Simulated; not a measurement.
# Li3ZrN: one candidate of a structure search

Where does this trial cell of Li3ZrN go when cell and atoms are let free?

Method: DFT PBE, scalar-relativistic, plane waves, PAW.

### Step 1. The structure to begin with

It takes space group P4/mmm (No. 123, tetragonal). Conventional cell: a = 4.107 Å, b = 4.107 Å, c = 4.231 Å, α = 90.00°, β = 90.00°, γ = 90.00°. Li (site symmetry mmm) is surrounded by 2 Li at 2.05 Å and 2 N at 2.05 Å. Li (site symmetry 4/mmm) is surrounded by 4 Li at 2.05 Å and 2 Zr at 2.12 Å. Zr (site symmetry 4/mmm) has 2 Li at 2.12 Å in its first shell of neighbours. Around N (site symmetry 4/mmm) lie 4 Li at 2.05 Å.

As a file:

```
CELL_PARAMETERS angstrom
4.10686 0.00000 0.00000
0.00000 4.10686 0.00000
0.00000 0.00000 4.23096
ATOMIC_POSITIONS crystal
Li 0.00000 0.50000 0.00000
Li 0.50000 0.00000 0.00000
Li 0.00000 0.00000 0.00000
Zr 0.00000 0.00000 0.50000
N 0.50000 0.50000 0.00000
```

Recipe of the guess: random cell by space group and Wyckoff sites (P4/mmm, No. 123). Its size is a rough estimate.

### Step 2. Probe: one point on a coarse mesh

input.yaml

```yaml
crystal:
  lattice:
    - [4.10685947, 0.0, 0.0]
    - [0.0, 4.10685947, 0.0]
    - [0.0, 0.0, 4.23095629]
  atoms:
    - { symbol: Li, position: [0.0, 0.5, 0.0] }
    - { symbol: Li, position: [0.5, 0.0, 0.0] }
    - { symbol: Li, position: [0.0, 0.0, 0.0] }
    - { symbol: Zr, position: [0.0, 0.0, 0.5] }
    - { symbol: "N", position: [0.5, 0.5, 0.0] }
basis:
  ecutwfc: 420
kpoints:
  mp_grid: { grid: [4, 4, 4] }
hamiltonian:
  xc: pbe
scf:
  occupations: { method: gaussian, width: 0.1 }
  lower_state_search: "off"
output:
  forces: true
  stress: true
  eigenvalues: true
```

The run is started by

```console
dft run input.yaml --threads 1 --pin off --max-ram 2560MiB --backend cpu --events-out ev --progress --plain --runs-dir out
```

Log, cut to the lines that bear on the results:

```text
[...]
SCF converged after 7 iterations
Free energy (F): -5174.411512 eV
[...]
E sigma→0 (E₀):  -5174.396107 eV
Entropy (-TS):   -0.030810 eV (-6.162 meV/atom)
Fermi energy:    6.451109 eV
[...]
--- Forces (eV/Å), atoms counted from 1 ---
  atom   1  Li     0.00000000    -0.00000000     0.00000000
  atom   2  Li     0.00000000    -0.00000000     0.00000000
  atom   3  Li     0.00000000     0.00000000     0.00000000
  atom   4  Zr    -0.00000000    -0.00000000     0.00000000
  atom   5  N      0.00000000    -0.00000000     0.00000000
[...]
--- Stress (GPa, compression-positive) ---
       -2.748908       0.000000       0.000000
        0.000000      -2.748908       0.000000
        0.000000       0.000000      31.578486
  P = ⅓ Tr σ = 8.6936 GPa (86.936 kbar)
--- Band table (eV; the first three rows and the last of 18) ---
  k-point 0: bands = ["-42.9072", "-40.5947", "-38.6900", "-38.6832", "-21.0410", "-20.9063", "-20.9063", "-6.1726", "3.7788", "3.7788", "4.3110", "4.8849", "6.0417", "6.6218", "7.4574", "7.4574", "8.2909", "10.2037"]
[...]
```

It took 0.89 s on 1 thread of AMD EPYC 9R45 (Zen 5), shared host; peak memory 0.36 GiB.

From the probe: pressure 8.7 GPa, largest force 0.00 eV/Å, gap on this mesh none (metal). A cheap, loose relaxation comes first.

### Step 3. A loose first relaxation

input.yaml, as its differences from that of step 2:

```diff
@@ -24 +24,6 @@
   eigenvalues: true
+relax:
+  adjacent_minimum: "off"
+  f_tol: 0.04
+  max_steps: 70
+  cell: { stress_tol: 0.4 }
```

The run is started by

```console
dft run input.yaml --threads 1 --pin off --max-ram 2560MiB --backend cpu --events-out ev --progress --plain --runs-dir out
```

Log:

```text
Warning: RAYON_NUM_THREADS=1 ignored (pool sized by the plan → 1); use --threads N
Engine: dft, x86_64-unknown-linux-gnu
Pseudopotentials: kind: paw
Pseudopotential: Li, paw, valence charge 3, recommended cutoff 420 eV (normal), Li.paw
Pseudopotential: Zr, paw, valence charge 12, recommended cutoff 420 eV (normal), Zr.paw
Pseudopotential: N, paw, valence charge 5, recommended cutoff 420 eV (normal), N.paw
Functional definition: PBE
  parameter kappa = 0.804
  parameter beta = 0.06672455060314922
  exchange = pbe_x(kappa = kappa, mu = beta*pi^2/3)
  correlation = pbe_c(beta = beta)
Crystal: 5 atoms, lattice volume = 71.361 Å³
Basis set: ecut = 420 eV, 1383 PW (Γ), exchange–correlation on 60×60×60 points (8 copies of the dense FFT grid, shifted against one another)
Bands: 18, of which v1, the nominal top of the filled ones, is band 13 counted from 1 (12 counted from 0)
Symmetry: 16 space group operations
Space group: P4/mmm (ITA 123), of the structure as read, at distance tolerance 4.1e-5 Å
k-points: 18 of 64
Non-local potential: Li, projectors of the file, l = 0: 3, l = 1: 2, l = 2: 1
Non-local potential: Zr, projectors of the file, l = 0: 3, l = 1: 2, l = 2: 2, l = 3: 2
Non-local potential: N, projectors of the file, l = 0: 2, l = 1: 2, l = 2: 1
PAW form: soft (Blöchl's): semilocal exchange-correlation on the pseudo side does not see the compensation charge
PAW one-centre angular grid: Li, 110 points (default); XC on 64 Gauss nodes
PAW one-centre angular grid: Zr, 590 points (default); XC on 64 Gauss nodes
PAW one-centre angular grid: N, 110 points (default); XC on 64 Gauss nodes
Initial density: superposition of atomic densities (neutral atoms: chi_scale 0, normalization atom), corrected by the library's trained network
Initial wavefunctions: pseudopotential atomic-orbital guess
Functional: x = pbe(κ = 0.804, μ = 0.2195149727645171), c = pbe(β = 0.06672455060314922)
SCF iter   1: F=—  HF=-5174.413855 eV  |F-HF|=—  |Δ(HF+E_count)|=         —  Δρ=6.82e-3  dr2=4.25e-2  ethr=1.77e-3  ⟨swp⟩=5.3  Hψ=1535  notcnv=0
preconditioner: auto → Kerker (q_TF=auto, 2.306 Å⁻¹)  [metal: Δε(μ)=0.032 eV  Ē_g=4.938 eV  σ=0.100 eV  W_gap=0.18  n_scr=18 (ndim 8)  ℏωp=15.2 eV  f_vac=0.000  D(μ)=6.41/eV (n_scr^D=80)]
SCF iter   2: F=—  HF=-5174.411413 eV  |F-HF|=—  |Δ(HF+E_count)|=   2.44e-3  Δρ=3.72e-3  dr2=1.24e-2  ethr=1.63e-4  ⟨swp⟩=1.0  Hψ=468  notcnv=0
SCF iter   3: F=—  HF=-5174.411469 eV  |F-HF|=—  |Δ(HF+E_count)|=   5.61e-5  Δρ=8.31e-4  dr2=7.78e-4  ethr=4.77e-5  ⟨swp⟩=1.9  Hψ=410  notcnv=0
SCF iter   4: F=—  HF=-5174.411544 eV  |F-HF|=—  |Δ(HF+E_count)|=   7.55e-5  Δρ=2.14e-4  dr2=5.77e-5  ethr=2.99e-6  ⟨swp⟩=2.2  Hψ=448  notcnv=0
SCF iter   5: F=—  HF=-5174.411510 eV  |F-HF|=—  |Δ(HF+E_count)|=   3.46e-5  Δρ=7.42e-5  dr2=5.78e-6  ethr=2.22e-7  ⟨swp⟩=2.2  Hψ=371  notcnv=0
SCF iter   6: F=—  HF=-5174.411512 eV  |F-HF|=—  |Δ(HF+E_count)|=   2.44e-6  Δρ=2.44e-5  dr2=4.52e-7  ethr=2.22e-8  ⟨swp⟩=2.1  Hψ=382  notcnv=0
SCF iter   7: F=-5174.411512 eV  HF=-5174.411512 eV  |F-HF|=1.86e-8  |Δ(HF+E_count)|=   1.26e-7  Δρ=6.14e-6  dr2=2.50e-8  ethr=3.85e-10  ⟨swp⟩=4.7  Hψ=1164  notcnv=0
SCF 1 converged in 7 iterations: F = -5174.411512 eV  dr2 = 2.50e-8
relax step   1: F+E_penalty+E_count = -5174.41151220 eV  Δ(F+E_penalty+E_count) = +0.000e0 eV  max|allowed force component| = 9.348e-30 eV/Å  Δτ_max = 0.0000 Å  P = +8.694 GPa  Ω = 71.361 Å³  (7 SCF iters, dr2 threshold 1.00e-7 eV, accepted)
Crystal: 5 atoms, lattice volume = 74.163 Å³
Basis set: ecut = 420 eV, 1455 PW (Γ), exchange–correlation on 60×60×60 points (8 copies of the dense FFT grid, shifted against one another)
Initial density: handed on by an earlier stage of this run
Initial wavefunctions: those handed on with the density
iter 1 solved again at ethr=9.79e-4 eV; its pass at ethr=3.10e-3 eV (dr2=2.54e-1 eV) is discarded
SCF iter   1: F=—  HF=-5175.072351 eV  |F-HF|=—  |Δ(HF+E_count)|=         —  Δρ=1.30e-2  dr2=2.54e-1  ethr=9.79e-4  ⟨swp⟩=1.0  Hψ=1822  notcnv=0
preconditioner: auto → Kerker (q_TF=auto, 2.291 Å⁻¹)  [metal: Δε(μ)=0.020 eV  Ē_g=4.941 eV  σ=0.100 eV  W_gap=0.11  n_scr=18 (ndim 8)  ℏωp=14.9 eV  f_vac=0.000  D(μ)=6.17/eV (n_scr^D=80)]
SCF iter   2: F=—  HF=-5175.047326 eV  |F-HF|=—  |Δ(HF+E_count)|=   2.50e-2  Δρ=6.29e-3  dr2=6.12e-2  ethr=9.78e-4  ⟨swp⟩=1.0  Hψ=324  notcnv=0
SCF iter   3: F=—  HF=-5175.039827 eV  |F-HF|=—  |Δ(HF+E_count)|=   7.50e-3  Δρ=1.37e-3  dr2=2.59e-3  ethr=2.36e-4  ⟨swp⟩=1.3  Hψ=331  notcnv=0
SCF iter   4: F=—  HF=-5175.039490 eV  |F-HF|=—  |Δ(HF+E_count)|=   3.38e-4  Δρ=4.78e-4  dr2=2.79e-4  ethr=9.94e-6  ⟨swp⟩=1.5  Hψ=407  notcnv=0
SCF iter   5: F=—  HF=-5175.039422 eV  |F-HF|=—  |Δ(HF+E_count)|=   6.75e-5  Δρ=1.72e-4  dr2=3.66e-5  ethr=1.07e-6  ⟨swp⟩=2.1  Hψ=443  notcnv=0
SCF iter   6: F=—  HF=-5175.039432 eV  |F-HF|=—  |Δ(HF+E_count)|=   1.00e-5  Δρ=5.35e-5  dr2=3.11e-6  ethr=1.41e-7  ⟨swp⟩=2.0  Hψ=365  notcnv=0
SCF iter   7: F=-5175.039434 eV  HF=-5175.039434 eV  |F-HF|=2.47e-8  |Δ(HF+E_count)|=   2.00e-6  Δρ=9.76e-6  dr2=1.01e-7  ethr=1.92e-9  ⟨swp⟩=5.1  Hψ=1411  notcnv=0
SCF 2 converged in 7 iterations: F = -5175.039434 eV  dr2 = 1.01e-7
relax step   2: F+E_penalty+E_count = -5175.03943439 eV  Δ(F+E_penalty+E_count) = -6.279e-1 eV  max|allowed force component| = 3.890e-30 eV/Å  Δτ_max = 0.0000 Å  P = +6.147 GPa  Ω = 74.163 Å³  energy of the carried Pulay correction = -2.167e-3 eV  (7 SCF iters, dr2 threshold 5.00e-7 eV, accepted)
Crystal: 5 atoms, lattice volume = 76.162 Å³
Basis set: ecut = 420 eV, 1503 PW (Γ), exchange–correlation on 60×60×60 points (8 copies of the dense FFT grid, shifted against one another)
iter 1 solved again at ethr=7.89e-4 eV; its pass at ethr=3.10e-3 eV (dr2=2.05e-1 eV) is discarded
SCF iter   1: F=—  HF=-5175.592190 eV  |F-HF|=—  |Δ(HF+E_count)|=         —  Δρ=1.16e-2  dr2=2.05e-1  ethr=7.89e-4  ⟨swp⟩=1.0  Hψ=1822  notcnv=0
preconditioner: auto → Kerker (q_TF=auto, 2.281 Å⁻¹)  [metal: Δε(μ)=0.008 eV  Ē_g=4.940 eV  σ=0.100 eV  W_gap=0.05  n_scr=18 (ndim 8)  ℏωp=14.7 eV  f_vac=0.000  D(μ)=6.19/eV (n_scr^D=80)]
SCF iter   2: F=—  HF=-5175.568731 eV  |F-HF|=—  |Δ(HF+E_count)|=   2.35e-2  Δρ=5.55e-3  dr2=4.74e-2  ethr=7.89e-4  ⟨swp⟩=1.0  Hψ=324  notcnv=0
SCF iter   3: F=—  HF=-5175.561972 eV  |F-HF|=—  |Δ(HF+E_count)|=   6.76e-3  Δρ=1.29e-3  dr2=2.74e-3  ethr=1.82e-4  ⟨swp⟩=1.5  Hψ=338  notcnv=0
SCF iter   4: F=—  HF=-5175.561536 eV  |F-HF|=—  |Δ(HF+E_count)|=   4.37e-4  Δρ=4.95e-4  dr2=3.02e-4  ethr=1.05e-5  ⟨swp⟩=1.7  Hψ=397  notcnv=0
SCF iter   5: F=—  HF=-5175.561383 eV  |F-HF|=—  |Δ(HF+E_count)|=   1.53e-4  Δρ=1.59e-4  dr2=3.68e-5  ethr=1.16e-6  ⟨swp⟩=2.1  Hψ=422  notcnv=0
SCF iter   6: F=—  HF=-5175.561391 eV  |F-HF|=—  |Δ(HF+E_count)|=   7.70e-6  Δρ=5.23e-5  dr2=3.14e-6  ethr=1.41e-7  ⟨swp⟩=2.0  Hψ=372  notcnv=0
SCF iter   7: F=-5175.561392 eV  HF=-5175.561392 eV  |F-HF|=1.59e-8  |Δ(HF+E_count)|=   1.72e-6  Δρ=9.74e-6  dr2=1.00e-7  ethr=1.92e-9  ⟨swp⟩=5.1  Hψ=1429  notcnv=0
SCF 3 converged in 7 iterations: F = -5175.561392 eV  dr2 = 1.00e-7
relax step   3: F+E_penalty+E_count = -5175.56139247 eV  Δ(F+E_penalty+E_count) = -5.220e-1 eV  max|allowed force component| = 3.491e-30 eV/Å  Δτ_max = 0.0000 Å  P = +4.019 GPa  Ω = 76.162 Å³  energy of the carried Pulay correction = -3.643e-3 eV  (7 SCF iters, dr2 threshold 5.00e-7 eV, accepted)
[... from here on, the SCF cycles and remarks between the steps are left out ...]
relax step   4: F+E_penalty+E_count = -5175.96222449 eV  Δ(F+E_penalty+E_count) = -4.008e-1 eV  max|allowed force component| = 1.903e-30 eV/Å  Δτ_max = 0.0000 Å  P = +2.524 GPa  Ω = 77.217 Å³  energy of the carried Pulay correction = -4.378e-3 eV  (7 SCF iters, dr2 threshold 5.00e-7 eV, accepted)
relax step   5: F+E_penalty+E_count = -5176.24404292 eV  Δ(F+E_penalty+E_count) = -2.818e-1 eV  max|allowed force component| = 1.664e-29 eV/Å  Δτ_max = 0.0000 Å  P = +1.573 GPa  Ω = 77.481 Å³  energy of the carried Pulay correction = -4.516e-3 eV  (7 SCF iters, dr2 threshold 5.00e-7 eV, accepted)
relax step   6: F+E_penalty+E_count = -5176.40087770 eV  Δ(F+E_penalty+E_count) = -1.568e-1 eV  max|allowed force component| = 4.457e-30 eV/Å  Δτ_max = 0.0000 Å  P = +0.923 GPa  Ω = 77.497 Å³  energy of the carried Pulay correction = -4.469e-3 eV  (7 SCF iters, dr2 threshold 5.00e-7 eV, accepted)
relax step   7: F+E_penalty+E_count = -5176.43744377 eV  Δ(F+E_penalty+E_count) = -3.657e-2 eV  max|allowed force component| = 6.336e-31 eV/Å  Δτ_max = 0.0000 Å  P = -0.378 GPa  Ω = 78.954 Å³  energy of the carried Pulay correction = -5.480e-3 eV  (7 SCF iters, dr2 threshold 5.00e-7 eV, accepted)
relax step   8: F+E_penalty+E_count = -5176.43930216 eV  Δ(F+E_penalty+E_count) = -1.858e-3 eV  max|allowed force component| = 4.086e-29 eV/Å  Δτ_max = 0.0000 Å  P = +0.051 GPa  Ω = 78.296 Å³  energy of the carried Pulay correction = -5.008e-3 eV  (6 SCF iters, dr2 threshold 5.00e-7 eV, accepted)
relax step   9: F+E_penalty+E_count = -5176.54742273 eV  Δ(F+E_penalty+E_count) = -1.081e-1 eV  max|allowed force component| = 4.573e-29 eV/Å  Δτ_max = 0.0000 Å  P = +1.251 GPa  Ω = 78.296 Å³  stress off target by 3.17e0 GPa  SCF on the basis re-selected at this cell (its energy is not comparable with the rows above)  (7 SCF iters)
relax step  10: F+E_penalty+E_count = -5176.56917351 eV  Δ(F+E_penalty+E_count) = -2.175e-2 eV  max|allowed force component| = 5.229e-29 eV/Å  Δτ_max = 0.0000 Å  P = +0.342 GPa  Ω = 80.213 Å³  energy of the carried Pulay correction = -1.424e-3 eV  (6 SCF iters, dr2 threshold 5.00e-7 eV, accepted)
relax step  11: F+E_penalty+E_count = -5176.57100445 eV  Δ(F+E_penalty+E_count) = -1.831e-3 eV  max|allowed force component| = 6.409e-30 eV/Å  Δτ_max = 0.0000 Å  P = -0.051 GPa  Ω = 81.152 Å³  energy of the carried Pulay correction = -2.223e-3 eV  (6 SCF iters, dr2 threshold 5.00e-7 eV, accepted)
iter 1 solved again at ethr=7.60e-8 eV; its pass at ethr=3.10e-3 eV (dr2=1.97e-5 eV) is discarded
SCF iter   1: F=—  HF=-5176.573267 eV  |F-HF|=—  |Δ(HF+E_count)|=         —  Δρ=1.72e-4  dr2=4.14e-6  ethr=7.60e-8  ⟨swp⟩=3.0  Hψ=2372  notcnv=0
preconditioner: auto → Kerker (q_TF=auto, 2.257 Å⁻¹)  [metal: Δε(μ)=0.060 eV  Ē_g=4.819 eV  σ=0.100 eV  W_gap=0.32  n_scr=16 (ndim 8)  ℏωp=14.3 eV  f_vac=0.000  D(μ)=4.67/eV (n_scr^D=36)]
SCF iter   2: F=—  HF=-5176.573479 eV  |F-HF|=—  |Δ(HF+E_count)|=   2.12e-4  Δρ=8.63e-5  dr2=8.37e-7  ethr=1.59e-8  ⟨swp⟩=2.0  Hψ=492  notcnv=0
SCF iter   3: F=—  HF=-5176.573505 eV  |F-HF|=—  |Δ(HF+E_count)|=   2.66e-5  Δρ=7.62e-6  dr2=1.44e-8  ethr=3.22e-9  ⟨swp⟩=2.0  Hψ=424  notcnv=0
iter 4 did not close the SCF: its close was put off for the readings that it lacked (scf_convergence_deferred on its scf_iter line)
SCF iter   4: F=-5176.573505 eV  HF=-5176.573505 eV  |F-HF|=3.82e-11  |Δ(HF+E_count)|=   1.13e-7  Δρ=1.01e-6  dr2=1.13e-9  ethr=5.52e-11  ⟨swp⟩=2.0  Hψ=431  notcnv=0
iter 5 did not close the SCF: its close was put off for the readings that it lacked (scf_convergence_deferred on its scf_iter line)
SCF iter   5: F=-5176.573505 eV  HF=-5176.573505 eV  |F-HF|=3.55e-11  |Δ(HF+E_count)|=  5.29e-10  Δρ=3.55e-7  dr2=1.91e-10  ethr=4.36e-12  ⟨swp⟩=2.0  Hψ=367  notcnv=0
SCF iter   6: F=-5176.573505 eV  HF=-5176.573505 eV  |F-HF|=1.82e-12  |Δ(HF+E_count)|=  1.15e-10  Δρ=7.91e-8  dr2=5.02e-12  ethr=1.00e-12  ⟨swp⟩=2.0  Hψ=931  notcnv=0
SCF 12 converged in 6 iterations: F = -5176.573505 eV  dr2 = 5.02e-12
relax step  12: F+E_penalty+E_count = -5176.57350530 eV  Δ(F+E_penalty+E_count) = -2.501e-3 eV  max|allowed force component| = 2.564e-30 eV/Å  Δτ_max = 0.0000 Å  P = -0.045 GPa  Ω = 81.152 Å³  stress off target by 8.60e-2 GPa  SCF on the basis re-selected at this cell (its energy is not comparable with the rows above)  (6 SCF iters)
basis re-selected at this cell: Δ(F+E_penalty+E_count) = -2.501e-3 eV, ΔP = +0.006 GPa vs the last step (what re-selecting the basis moved, of the pressure what is left beyond the Pulay correction that the steps carried, after the strain that the cell walked since its last selection, with what the two solves' SCF thresholds leave and, on support functions, any second-order correction that the steps lacked; it is no measure of the basis error at this ecutwfc). This SCF's stress stands 8.60e-2 GPa from its target on what of the cell is left free (relax.cell.stress_tol is 4.00e-1 GPa) and its largest allowed force component is 2.56e-30 eV/Å (relax.f_tol is 4.00e-2 eV/Å): within both
SCF converged after 6 iterations
Free energy (F): -5176.573505 eV
Harris-Foulkes:  -5176.573505 eV  (|F-HF|=1.82e-12)
Internal energy: -5176.550143 eV  (E = F + TS)
E sigma→0 (E₀):  -5176.561824 eV
Entropy (-TS):   -0.023362 eV (-4.672 meV/atom)
Fermi energy:    5.522290 eV
--- Per-component energies (eV) ---
  E_band       = -445.318985
  E_kinetic    = 521.625641
  E_local      = -1503.972980  (includes V_loc(G=0)·N_el)
  E_nonlocal   = 29.903583
  E_hartree    = 473.538232
  E_xc         = -249.845945
  E_vxc        = -303.248959  (∫ρ·V_xc dr)
  E_paw        = -3143.894976  (= ΣΔE_a)
  E_vpaw       = -136.702866  (= ΣTr[D̂ρ^β])
  E_aug_tail   = 0.000104  (compensation charges beyond the density's cutoff)
  E_ewald      = -1303.903801
  E_smearing   = -0.023362  (= −TS)
  E_closure    = 0.000000  (closes the sum)
  Σ components = -5176.573505   (vs F -5176.573505, Δ=0.00e0)
--- Forces (eV/Å), atoms counted from 1 ---
  atom   1  Li     0.00000000    -0.00000000     0.00000000
  atom   2  Li    -0.00000000     0.00000000     0.00000000
  atom   3  Li    -0.00000000     0.00000000     0.00000000
  atom   4  Zr     0.00000000     0.00000000     0.00000000
  atom   5  N      0.00000000     0.00000000     0.00000000
  max |Σ_I F_I| component: 3.35e-30 eV/Å
--- Stress (GPa, compression-positive) ---
       -0.085993       0.000000       0.000000
        0.000000      -0.085993       0.000000
        0.000000       0.000000       0.036772
  P = ⅓ Tr σ = -0.0451 GPa (-0.451 kbar)
--- Band table (eV; the first three rows and the last of 18) ---
  k-point 0: bands = ["-44.2835", "-42.4556", "-40.0718", "-40.0617", "-22.2655", "-22.2655", "-22.1554", "-7.1654", "2.6035", "2.6035", "2.6624", "2.6728", "4.9417", "5.0332", "6.9063", "6.9063", "7.5982", "7.8910"]
  k-point 1: bands = ["-44.2834", "-42.4558", "-40.0718", "-40.0617", "-22.2655", "-22.2655", "-22.1543", "-7.1570", "1.6433", "2.5748", "2.5748", "4.0622", "4.9295", "5.0677", "6.9422", "6.9422", "7.2786", "7.6011"]
  k-point 2: bands = ["-44.2832", "-42.4561", "-40.0718", "-40.0617", "-22.2655", "-22.2655", "-22.1533", "-7.1487", "1.2718", "2.5464", "2.5464", "4.7140", "4.9175", "5.8015", "6.0995", "6.9764", "6.9764", "7.6040"]
  k-point 17: bands = ["-44.2738", "-42.4118", "-40.0937", "-40.0937", "-22.3426", "-22.3426", "-22.1372", "-7.4035", "2.8260", "2.8260", "3.6724", "5.0940", "5.9413", "6.1563", "6.2715", "6.2715", "7.3787", "7.3787"]
--- Relaxed structure (10 steps of the walk, 10 accepted, 2 SCFs on fresh bases) ---
  F+E_penalty+E_count = -5176.57350530 eV   max|allowed force component| = 2.564e-30 eV/Å   (the final SCF, on the basis selected at the relaxed cell)
  cell:  # Å, volume = 81.1522 Å³
    - [3.7956230915891984, -5.422784351879599e-34, 0.0]
    - [9.832521077583887e-34, 3.7956230915891984, 0.0]
    - [0.0, 0.0, 5.63292490623924]
  atoms:
    - { symbol: Li, position: [-3.031717119823851e-36, 0.49999999999999994, 0.0] }
    - { symbol: Li, position: [0.49999999999999994, -1.4196862645700866e-36, 0.0] }
    - { symbol: Li, position: [1.0867469373628362e-35, 2.6332890391219166e-36, 0.0] }
    - { symbol: Zr, position: [-1.1769657096597089e-36, 9.84621118976021e-37, 0.49999999999999994] }
    - { symbol: N, position: [0.49999999999999994, 0.49999999999999994, 0.0] }
```

It took 11 s on 1 thread of AMD EPYC 9R45 (Zen 5), shared host; peak memory 0.4 GiB.

Step by step:

| step | energy from step 1 (eV/cell) | largest force component (eV/Å) | pressure (GPa) | volume (Å³) |
| --- | --- | --- | --- | --- |
| 1 | 0.0000 | 0.0000 | 8.69 | 71.36 |
| 2 | -0.6279 | 0.0000 | 6.15 | 74.16 |
| 3 | -1.1499 | 0.0000 | 4.02 | 76.16 |
| 4 | -1.5507 | 0.0000 | 2.52 | 77.22 |
| 5 | -1.8325 | 0.0000 | 1.57 | 77.48 |
| 6 | -1.9894 | 0.0000 | 0.92 | 77.50 |
| 7 | -2.0259 | 0.0000 | -0.38 | 78.95 |
| 8 | -2.0278 | 0.0000 | 0.05 | 78.30 |
| 9 | -2.1359 | 0.0000 | 1.25 | 78.30 |
| 10 | -2.1577 | 0.0000 | 0.34 | 80.21 |
| 11 | -2.1595 | 0.0000 | -0.05 | 81.15 |
| 12 | -2.1620 | 0.0000 | -0.05 | 81.15 |

Step 1 is the start. Steps 9, 12 each repeat the geometry before them on a plane-wave basis chosen anew, so the energy can jump there without any move.

|  | before | after | change |
| --- | --- | --- | --- |
| a (Å) | 4.107 | 3.796 | -7.6 % |
| b (Å) | 4.107 | 3.796 | -7.6 % |
| c (Å) | 4.231 | 5.633 | +33.1 % |
| volume (Å³/atom) | 14.27 | 16.23 | +13.7 % |
| shortest distance (Å) | 2.053 | 1.898 | -7.6 % |
| space group (0.01 Å) | P4/mmm | P4/mmm | same |

Forces and stress were held to the start's 16 operations: a distortion of lower symmetry was not tested.

### Step 4. Spin check on a coarse mesh

input.yaml

```yaml
crystal:
  lattice:
    - [3.7956230916, 0.0, 0.0]
    - [0.0, 3.7956230916, 0.0]
    - [0.0, 0.0, 5.6329249062]
  atoms:
    - { symbol: Li, position: [0.0, 0.5, 0.0] }
    - { symbol: Li, position: [0.5, 0.0, 0.0] }
    - { symbol: Li, position: [0.0, 0.0, 0.0] }
    - { symbol: Zr, position: [0.0, 0.0, 0.5], spin: 1.0 }
    - { symbol: "N", position: [0.5, 0.5, 0.0] }
basis:
  ecutwfc: 420
kpoints:
  mp_grid: { grid: [4, 4, 4] }
hamiltonian:
  xc: pbe
scf:
  occupations: { method: gaussian, width: 0.1 }
  lower_state_search: "off"
output:
  forces: true
  stress: true
  eigenvalues: true
  populations: true
magnetization:
  spin_polarized: true
```

The run is started by

```console
dft run input.yaml --threads 1 --pin off --max-ram 2560MiB --backend cpu --events-out ev --progress --plain --runs-dir out
```

Log, cut to the lines that bear on the results:

```text
[...]
SCF converged after 18 iterations
Magnetization: 2.0804 μB (14.0402 up, 11.9598 down)
Absolute magnetization: 2.4166 μB (∫|ρ↑−ρ↓|, with the PAW one-centre terms)
Spin contamination: 0.0820 ħ² per cell (⟨S²⟩ above its minimum at these occupations)
[...]
  k-point 0 ↑: bands = ["-44.5483", "-42.6005", "-40.0435", "-40.0298", "-22.5793", "-22.5793", "-22.5361", "-6.9858", "2.2269", "2.6769", "2.6769", "2.7036", "4.2781", "4.5296", "6.5042", "6.5042", "7.2648", "7.8925", "10.5603"]
[...]
--- Löwdin populations: 5 sites ---
  site symbol       q [e]    m [muB]
     0     Li      2.4079     0.0417
     1     Li      2.4079     0.0417
     2     Li      2.4329     0.0272
     3     Zr     11.9519     2.0427
     4      N      6.3370    -0.1729
  spilling = 0.017790 (of n_electrons = 26.000000)
```

Wall time 3 s (1 thread of AMD EPYC 9R45 (Zen 5), shared host); peak memory 0.41 GiB.

Site by site:

| atom | moment in the atom's sphere (μB) | Löwdin electrons |
| --- | --- | --- |
| Li1 | 0.01 | 2.41 |
| Li2 | 0.01 | 2.41 |
| Li3 | 0.02 | 2.43 |
| Zr4 | 1.08 | 11.95 |
| N5 | -0.12 | 6.34 |

The Löwdin counts miss 0.46 of the 26 electrons, which the atomic orbitals do not span, so they are no charges.

The same cell is solved with trial moments on Zr. The largest site moment that stays is 1.08 μB and the cell's total 2.08 μB. The workflow keeps spin only above 0.25 μB on a site, so spin is kept from here on.

(Part 1 of 3 ends here.)
